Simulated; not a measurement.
# CuPd: band edges up the ladder, part 3 of 3

Aim: the gap, band edges and levels at named points of CuPd.

DFT PBEsol, scalar-relativistic, plane waves, PAW. The steps go on from the part before.

## Step 5: Levels with PBEsol

input.yaml

```yaml
crystal:
  lattice:
    - [-3.7683933999, -3.7683933999, 3.6822171545]
    - [3.7683933999, 3.7683933999, 3.6822171545]
    - [-3.7695770437, 3.7695770437, -3.6822171545]
  atoms:
    - { symbol: Pd, position: [-0.0072273653, 0.0009861085, -0.0038002141] }
    - { symbol: Cu, position: [0.2525435468, -0.0008477482, 0.7490471745] }
    - { symbol: Cu, position: [0.0001050773, 0.2534963723, 0.7509528255] }
    - { symbol: Pd, position: [0.515454414, 0.015454414, 0.51314676] }
    - { symbol: Pd, position: [0.2465728488, 0.2547863226, 0.5038002141] }
    - { symbol: Cu, position: [-0.0097772548, 0.4902227452, 0.4968933622] }
    - { symbol: Cu, position: [0.7488845692, 0.0033534473, 0.25] }
    - { symbol: Cu, position: [0.5033534473, 0.2488845692, 0.25] }
    - { symbol: Pd, position: [0.2456169821, 0.5004156427, 0.25] }
    - { symbol: Pd, position: [0.0004156427, 0.7456169821, 0.25] }
    - { symbol: Cu, position: [0.7433293829, 0.2433293829, 0.0031066378] }
    - { symbol: Pd, position: [0.5009861085, 0.4927726347, -0.0038002141] }
    - { symbol: Pd, position: [0.252307654, 0.752307654, -0.01314676] }
    - { symbol: Cu, position: [0.7534963723, 0.5001050773, 0.7509528255] }
    - { symbol: Cu, position: [0.4991522518, 0.7525435468, 0.7490471745] }
    - { symbol: Pd, position: [0.7547863226, 0.7465728488, 0.5038002141] }
basis:
  ecutwfc: 420
kpoints:
  mp_grid: { grid: [8, 8, 8] }
  band_path: { path: [[0.0, 0.0, 0.0], [0.25, -0.25, -0.5]], npoints: 1 }
hamiltonian:
  xc: pbesol
scf:
  occupations: { method: gaussian, width: 0.1 }
  n_extra_bands: 11
output:
  forces: true
  stress: true
  eigenvalues: true
  write_density: true
  write_potential: true
  elf: true
  volumetric_format: npy
```

Run with:

```
> dft run input.yaml --threads 4 --pin off --max-ram 10240MiB --backend cpu --events-out ev --progress --plain --runs-dir out
```

The program printed:

```text
Warning: RAYON_NUM_THREADS=4 ignored (pool sized by the plan → 4); use --threads N
scf.n_extra_bands = 11 over 148 filled bands (N_el = 296.0): the run solves 159 bands
Engine: dft, x86_64-unknown-linux-gnu
Pseudopotentials: kind: paw
Pseudopotential: Pd, paw, valence charge 18, recommended cutoff 420 eV (normal), Pd.paw
Pseudopotential: Cu, paw, valence charge 19, recommended cutoff 420 eV (normal), Cu.paw
Functional definition: PBEsol
  exchange = pbesol_x
  correlation = pbesol_c
Crystal: 16 atoms, lattice volume = 209.227 Å³
Basis set: ecut = 420 eV, 4101 PW (Γ), exchange–correlation on 90×90×90 points (8 copies of the dense FFT grid, shifted against one another)
Bands: 159, of which v1, the nominal top of the filled ones, is band 148 counted from 1 (147 counted from 0)
Symmetry: 4 space group operations
Space group: Fmm2 (ITA 42), of the structure as read, at distance tolerance 5.9e-5 Å
k-points: 95 of 512 (time reversal used)
Non-local potential: Pd, projectors of the file, l = 0: 2, l = 1: 2, l = 2: 2, l = 3: 1
Non-local potential: Cu, projectors of the file, l = 0: 3, l = 1: 2, l = 2: 3, l = 3: 1
PAW form: soft (Blöchl's): semilocal exchange-correlation on the pseudo side does not see the compensation charge
PAW frozen core: Pd, regenerated for the run's functional, and the local potential with it (the file was generated under x = pbe(κ = 0.804, μ = 0.2195149727645171), c = pbe(β = 0.06672455060314922))
PAW frozen core: Cu, regenerated for the run's functional, and the local potential with it (the file was generated under x = pbe(κ = 0.804, μ = 0.2195149727645171), c = pbe(β = 0.06672455060314922))
PAW one-centre angular grid: Pd, 590 points (default); XC on 64 Gauss nodes
PAW one-centre angular grid: Cu, 590 points (default); XC on 64 Gauss nodes
Initial density: superposition of atomic densities (neutral atoms: chi_scale 0, normalization atom), corrected by the library's trained network
Initial wavefunctions: pseudopotential atomic-orbital guess
Functional: x = pbesol(κ = 0.804, μ = 0.12345679012345678), c = pbesol(β = 0.046)
SCF iter   1: F=—  HF=-107964.664502 eV  |F-HF|=—  |Δ(HF+E_count)|=         —  Δρ=1.56e-2  dr2=3.63e-1  ethr=1.77e-3  ⟨swp⟩=5.0  Hψ=54315  notcnv=0  defer=32
preconditioner: auto → Kerker (q_TF=auto, 2.891 Å⁻¹)  [metal: Δε(μ)=0.004 eV  Ē_g=5.066 eV  σ=0.100 eV  W_gap=0.03  n_scr=78 (ndim 8)  ℏωp=33.3 eV  f_vac=0.000  D(μ)=9.78/eV (n_scr^D=78)]
SCF iter   2: F=—  HF=-107964.589683 eV  |F-HF|=—  |Δ(HF+E_count)|=   7.48e-2  Δρ=3.89e-3  dr2=4.94e-2  ethr=1.23e-4  ⟨swp⟩=2.1  Hψ=27792  notcnv=0  defer=337
SCF iter   3: F=—  HF=-107964.581684 eV  |F-HF|=—  |Δ(HF+E_count)|=   8.00e-3  Δρ=2.07e-3  dr2=1.08e-2  ethr=1.67e-5  ⟨swp⟩=2.4  Hψ=23772  notcnv=0  defer=337
SCF iter   4: F=—  HF=-107964.579632 eV  |F-HF|=—  |Δ(HF+E_count)|=   2.05e-3  Δρ=4.73e-4  dr2=1.12e-3  ethr=3.64e-6  ⟨swp⟩=2.0  Hψ=19145  notcnv=0  defer=337
SCF iter   5: F=—  HF=-107964.579543 eV  |F-HF|=—  |Δ(HF+E_count)|=   8.92e-5  Δρ=3.13e-4  dr2=2.38e-4  ethr=3.80e-7  ⟨swp⟩=2.0  Hψ=22546  notcnv=0  defer=337
SCF iter   6: F=—  HF=-107964.579522 eV  |F-HF|=—  |Δ(HF+E_count)|=   2.12e-5  Δρ=2.80e-4  dr2=1.69e-4  ethr=8.02e-8  ⟨swp⟩=2.0  Hψ=28733  notcnv=0  defer=337
SCF iter   7: F=—  HF=-107964.579499 eV  |F-HF|=—  |Δ(HF+E_count)|=   2.25e-5  Δρ=3.51e-5  dr2=5.69e-6  ethr=5.71e-8  ⟨swp⟩=2.0  Hψ=20526  notcnv=0  defer=337
SCF iter   8: F=—  HF=-107964.579761 eV  |F-HF|=—  |Δ(HF+E_count)|=   2.61e-4  Δρ=2.00e-5  dr2=9.41e-7  ethr=1.92e-9  ⟨swp⟩=2.1  Hψ=23296  notcnv=0  defer=337
SCF iter   9: F=—  HF=-107964.579760 eV  |F-HF|=—  |Δ(HF+E_count)|=   1.48e-7  Δρ=1.21e-5  dr2=2.31e-7  ethr=3.18e-10  ⟨swp⟩=2.0  Hψ=22640  notcnv=0  defer=337
SCF iter  10: F=-107964.579760 eV  HF=-107964.579760 eV  |F-HF|=3.65e-8  |Δ(HF+E_count)|=   3.71e-8  Δρ=4.70e-6  dr2=3.50e-8  ethr=3.38e-11  ⟨swp⟩=10.4  Hψ=95739  notcnv=0
SCF 1 converged in 10 iterations: F = -107964.579760 eV  dr2 = 3.50e-8
NSCF: frozen V_eff on 2 k-points
SCF converged after 10 iterations
Free energy (F): -107964.579760 eV
Harris-Foulkes:  -107964.579760 eV  (|F-HF|=3.65e-8)
Internal energy: -107964.532889 eV  (E = F + TS)
E sigma→0 (E₀):  -107964.556325 eV
Entropy (-TS):   -0.046871 eV (-2.929 meV/atom)
Fermi energy:    18.507989 eV
--- Per-component energies (eV) ---
  E_band       = -3806.081786
  E_kinetic    = 6520.545349
  E_local      = -46756.788673  (includes V_loc(G=0)·N_el)
  E_nonlocal   = 4899.842464
  E_hartree    = 20201.075591
  E_xc         = -2056.123791
  E_vxc        = -2615.803447  (∫ρ·V_xc dr)
  E_paw        = -42502.405447  (= ΣΔE_a)
  E_vpaw       = -6256.019860  (= ΣTr[D̂ρ^β])
  E_aug_tail   = 0.003449  (compensation charges beyond the density's cutoff)
  E_ewald      = -48274.751642
  E_core_change = 4.069810  (= ΣΔE_core)
  E_smearing   = -0.046871  (= −TS)
  E_closure    = -0.000000  (closes the sum)
  Σ components = -107964.579760   (vs F -107964.579760, Δ=0.00e0)
--- Forces (eV/Å), atoms counted from 1 ---
  atom   1  Pd    -0.00017849     0.00007512    -0.00015816
  atom   2  Cu     0.00004874     0.00070735     0.00061205
  atom   3  Cu    -0.00004874    -0.00070735     0.00061205
  atom   4  Pd    -0.00025578     0.00025578    -0.00078155
  atom   5  Pd     0.00007512    -0.00017849    -0.00015816
  atom   6  Cu    -0.00053465     0.00053465    -0.00032499
  atom   7  Cu     0.00016142     0.00016142     0.00017248
  atom   8  Cu    -0.00016142    -0.00016142     0.00017248
  atom   9  Pd    -0.00069345    -0.00069345     0.00002857
  atom  10  Pd     0.00069345     0.00069345     0.00002857
  atom  11  Cu     0.00053465    -0.00053465    -0.00032499
  atom  12  Pd    -0.00007512     0.00017849    -0.00015816
  atom  13  Pd     0.00025578    -0.00025578    -0.00078155
  atom  14  Cu     0.00070735     0.00004874     0.00061205
  atom  15  Cu    -0.00070735    -0.00004874     0.00061205
  atom  16  Pd     0.00017849    -0.00007512    -0.00015816
  max |Σ_I F_I| component: 4.55e-6 eV/Å
--- Stress (GPa, compression-positive) ---
       -0.006373       0.003328      -0.000000
        0.003328      -0.006373      -0.000000
       -0.000000      -0.000000       0.010278
  P = ⅓ Tr σ = -0.0008 GPa (-0.008 kbar)
--- Band table (eV; the first three rows and the last of 95) ---
  k-point 0: bands = ["-93.2080", "-93.2047", "-93.2030", "-93.2027", "-93.1947", "-93.1942", "-93.1937", "-93.1926", "-65.5888", "-65.5652", "-65.4811", "-65.4722", "-65.4665", "-65.4612", "-65.4554", "-65.4447", "-50.7630", "-50.7570", "-50.7554", "-50.7532", "-50.7468", "-50.7422", "-50.7378", "-50.7360", "-50.7353", "-50.7348", "-50.7339", "-50.7301", "-50.7261", "-50.7253", "-50.7240", "-50.7179", "-50.7157", "-50.7137", "-50.7135", "-50.7126", "-50.7064", "-50.7025", "-50.7008", "-50.7004", "-31.5160", "-31.4408", "-31.4116", "-31.3961", "-31.3739", "-31.3620", "-31.3553", "-31.2979", "-31.2851", "-31.2673", "-31.2457", "-31.2372", "-31.2152", "-31.2029", "-31.1968", "-31.1872", "-31.1739", "-31.1593", "-31.1507", "-31.1460", "-31.1400", "-31.1239", "-31.1187", "-31.0973", "10.2594", "13.0740", "13.3304", "13.5214", "13.5604", "13.6127", "13.6334", "13.8322", "14.0090", "14.0755", "14.0871", "14.1250", "14.2167", "14.4913", "14.4970", "14.5377", "14.7374", "14.7646", "14.8175", "14.9635", "14.9685", "14.9724", "15.0609", "15.0823", "15.1534", "15.1744", "15.1805", "15.2149", "15.2206", "15.2228", "15.3059", "15.4092", "15.4451", "15.4647", "15.5010", "15.5191", "15.5300", "15.5641", "15.5753", "15.6027", "15.6030", "15.7729", "15.8291", "15.8842", "15.8996", "16.0166", "16.4304", "16.4441", "16.4765", "16.4788", "16.4883", "16.4905", "16.5374", "16.5745", "16.5889", "16.5914", "16.6890", "16.7279", "16.7691", "16.7932", "16.8414", "16.8820", "16.9110", "16.9408", "16.9846", "17.0094", "17.0339", "17.0725", "17.1225", "17.1692", "17.2081", "17.2431", "17.6529", "17.7224", "17.9788", "18.0500", "18.1014", "18.1484", "18.1833", "18.2196", "18.5354", "19.1321", "19.3269", "19.7604", "19.7927", "19.8880", "19.8935", "19.8989", "19.9706", "20.0999", "20.1174", "20.3449", "20.5020", "20.9049", "20.9422"]
  k-point 1: bands = ["-93.2080", "-93.2047", "-93.2031", "-93.2027", "-93.1947", "-93.1942", "-93.1937", "-93.1926", "-65.5887", "-65.5652", "-65.4805", "-65.4754", "-65.4633", "-65.4618", "-65.4551", "-65.4452", "-50.7630", "-50.7575", "-50.7548", "-50.7530", "-50.7470", "-50.7422", "-50.7389", "-50.7354", "-50.7353", "-50.7350", "-50.7339", "-50.7313", "-50.7256", "-50.7240", "-50.7231", "-50.7183", "-50.7153", "-50.7138", "-50.7135", "-50.7127", "-50.7064", "-50.7029", "-50.7012", "-50.7002", "-31.5126", "-31.4390", "-31.4138", "-31.4071", "-31.3739", "-31.3563", "-31.3548", "-31.3136", "-31.2712", "-31.2661", "-31.2454", "-31.2372", "-31.2155", "-31.2028", "-31.1963", "-31.1755", "-31.1737", "-31.1590", "-31.1508", "-31.1458", "-31.1393", "-31.1254", "-31.1175", "-31.1079", "10.3531", "13.1223", "13.3465", "13.4436", "13.5290", "13.6065", "13.6219", "13.7568", "13.8392", "13.9893", "14.0735", "14.1606", "14.2573", "14.3597", "14.3872", "14.5616", "14.5924", "14.6444", "14.7788", "14.8645", "14.9425", "15.0227", "15.0922", "15.1237", "15.1642", "15.2106", "15.2215", "15.2275", "15.3058", "15.3324", "15.3691", "15.4190", "15.4421", "15.4729", "15.4916", "15.5294", "15.5405", "15.5825", "15.6307", "15.6599", "15.6823", "15.8130", "15.8559", "15.8704", "15.9171", "16.0445", "16.4347", "16.4378", "16.4594", "16.4637", "16.4732", "16.4959", "16.5178", "16.5572", "16.5987", "16.6167", "16.6699", "16.7092", "16.7598", "16.8528", "16.8926", "16.9055", "16.9058", "17.0210", "17.0692", "17.0772", "17.0944", "17.1346", "17.1840", "17.2719", "17.2896", "17.4171", "17.6162", "17.6659", "17.9341", "17.9663", "18.0033", "18.0896", "18.1281", "18.1856", "18.2939", "18.8179", "19.3238", "19.3378", "19.3697", "19.4735", "19.5502", "20.2470", "20.3363", "20.4414", "20.5700", "20.5731", "20.8455", "20.8677", "21.1660"]
  k-point 2: bands = ["-93.2079", "-93.2047", "-93.2031", "-93.2028", "-93.1947", "-93.1942", "-93.1937", "-93.1926", "-65.5885", "-65.5652", "-65.4797", "-65.4787", "-65.4634", "-65.4590", "-65.4543", "-65.4463", "-50.7629", "-50.7584", "-50.7539", "-50.7524", "-50.7478", "-50.7422", "-50.7406", "-50.7355", "-50.7349", "-50.7349", "-50.7339", "-50.7332", "-50.7243", "-50.7220", "-50.7207", "-50.7190", "-50.7149", "-50.7143", "-50.7136", "-50.7126", "-50.7064", "-50.7039", "-50.7022", "-50.6999", "-31.5053", "-31.4384", "-31.4346", "-31.4119", "-31.3739", "-31.3534", "-31.3376", "-31.3237", "-31.2693", "-31.2587", "-31.2448", "-31.2372", "-31.2165", "-31.2027", "-31.1956", "-31.1791", "-31.1593", "-31.1515", "-31.1465", "-31.1428", "-31.1427", "-31.1319", "-31.1274", "-31.1156", "10.6291", "12.9330", "13.2564", "13.3483", "13.5081", "13.5503", "13.6160", "13.6886", "13.8786", "13.8829", "13.9283", "13.9463", "14.0720", "14.3359", "14.3853", "14.4654", "14.5070", "14.6006", "14.6959", "14.7597", "14.8358", "14.9723", "15.1034", "15.1236", "15.1645", "15.2200", "15.2397", "15.2609", "15.3300", "15.3563", "15.3935", "15.5225", "15.5386", "15.5458", "15.6063", "15.6221", "15.6612", "15.7291", "15.7373", "15.8192", "15.8365", "15.8454", "15.8646", "15.9819", "16.0025", "16.1158", "16.3258", "16.3398", "16.3681", "16.3865", "16.4521", "16.4733", "16.5026", "16.5257", "16.5318", "16.6278", "16.7576", "16.8264", "16.8798", "16.9535", "17.0096", "17.0194", "17.0562", "17.0689", "17.1450", "17.2119", "17.2167", "17.2819", "17.3150", "17.4089", "17.4383", "17.5202", "17.5703", "17.6093", "17.7492", "17.8247", "17.8458", "17.9395", "18.0446", "18.0699", "18.1228", "18.2621", "18.8728", "18.8944", "19.0269", "19.0496", "19.3643", "20.3861", "20.6002", "20.7742", "20.9212", "21.0564", "21.1595", "21.3299", "22.3202"]
  k-point 94: bands = ["-93.2078", "-93.2048", "-93.2032", "-93.2028", "-93.1951", "-93.1937", "-93.1937", "-93.1926", "-65.5844", "-65.5694", "-65.4862", "-65.4724", "-65.4625", "-65.4611", "-65.4545", "-65.4447", "-50.7633", "-50.7579", "-50.7563", "-50.7506", "-50.7502", "-50.7431", "-50.7363", "-50.7356", "-50.7347", "-50.7338", "-50.7337", "-50.7337", "-50.7263", "-50.7243", "-50.7199", "-50.7159", "-50.7154", "-50.7150", "-50.7116", "-50.7088", "-50.7079", "-50.7056", "-50.7043", "-50.7002", "-31.5155", "-31.4611", "-31.4547", "-31.4149", "-31.3501", "-31.3202", "-31.3128", "-31.3096", "-31.2677", "-31.2537", "-31.2353", "-31.2254", "-31.2241", "-31.2048", "-31.2039", "-31.1942", "-31.1836", "-31.1672", "-31.1577", "-31.1430", "-31.1415", "-31.1353", "-31.1202", "-31.1041", "12.3923", "12.4823", "12.7828", "12.8209", "12.9616", "12.9725", "13.1767", "13.3305", "13.4192", "13.4794", "13.9683", "14.2370", "14.3229", "14.3652", "14.3776", "14.4605", "14.6192", "14.6412", "14.6611", "14.7277", "14.7712", "14.9120", "14.9248", "15.0110", "15.0218", "15.1560", "15.2242", "15.2716", "15.2878", "15.3923", "15.3924", "15.4099", "15.5014", "15.5692", "15.7441", "15.7763", "15.8022", "15.8120", "15.8665", "15.8781", "15.9709", "15.9742", "16.2766", "16.2949", "16.3791", "16.4588", "16.4782", "16.5775", "16.6129", "16.6156", "16.6488", "16.6938", "16.7333", "16.7468", "16.7634", "16.7908", "16.7923", "16.8095", "16.8769", "16.9145", "16.9197", "16.9517", "16.9695", "17.0410", "17.0424", "17.0903", "17.1091", "17.3837", "17.3866", "17.3925", "17.4798", "17.6612", "17.6661", "17.7473", "17.8512", "17.8950", "17.9554", "18.0199", "18.0540", "18.0649", "18.0699", "18.2849", "18.4081", "18.4529", "18.4544", "18.4978", "18.5211", "18.7831", "18.7865", "18.8048", "23.9542", "24.1135", "24.4566", "24.4987", "25.4342"]
```

Run time: 1.9 min. Hardware: 4 threads of Intel Xeon Platinum 8375C at 2.90GHz (Ice Lake), shared host; peak memory 2.7 GiB.

Levels at named points, in eV from the top of the last band filled by count:

| point | band 146 | band 147 | band 148 | band 149 | band 150 | band 151 |
| --- | --- | --- | --- | --- | --- | --- |
| Γ | -0.63 | -0.43 | 0.00 | 0.03 | 0.13 | 0.13 |
| bottom* | -1.60 | -1.58 | -1.55 | -1.52 | -1.16 | -1.12 |

* Points where the relaxation's level has its edges, typed into the path; another level's edges can lie beside them.

## Step 6: The ladder

| level | k mesh | gap (eV) | least direct gap (eV) | top at | bottom at | CPU time (s) |
| --- | --- | --- | --- | --- | --- | --- |
| PBEsol | 8×8×8 | 0.00 | 0.00 | Γ | (0.25, -0.25, -0.50) | 440 |

Gaps are by band count over the mesh and the named points; a gap of 0 means that the bands overlap or touch.

## Step 7: Summary of results

What follows sums up all 3 parts. Changes of volume or cell count from the first structure of part 1.

```
                                                               quantity                                                                        value
                                            relaxed cell (conventional)  a = 10.659 Å, b = 10.662 Å, c = 7.364 Å, α = 90.00°, β = 90.00°, γ = 90.00°
                                                   space group (0.01 Å)                                                                Fmm2 (No. 42)
                                                                 volume                                                                13.08 Å³/atom
formation energy (elements from runs with the same settings, not shown)                                                                -0.07 eV/atom
                                                            gap, PBEsol                                                                      0.00 eV
```

In words: The relaxed volume is 1.1 % smaller than at the start. At PBEsol the bands touch or overlap.
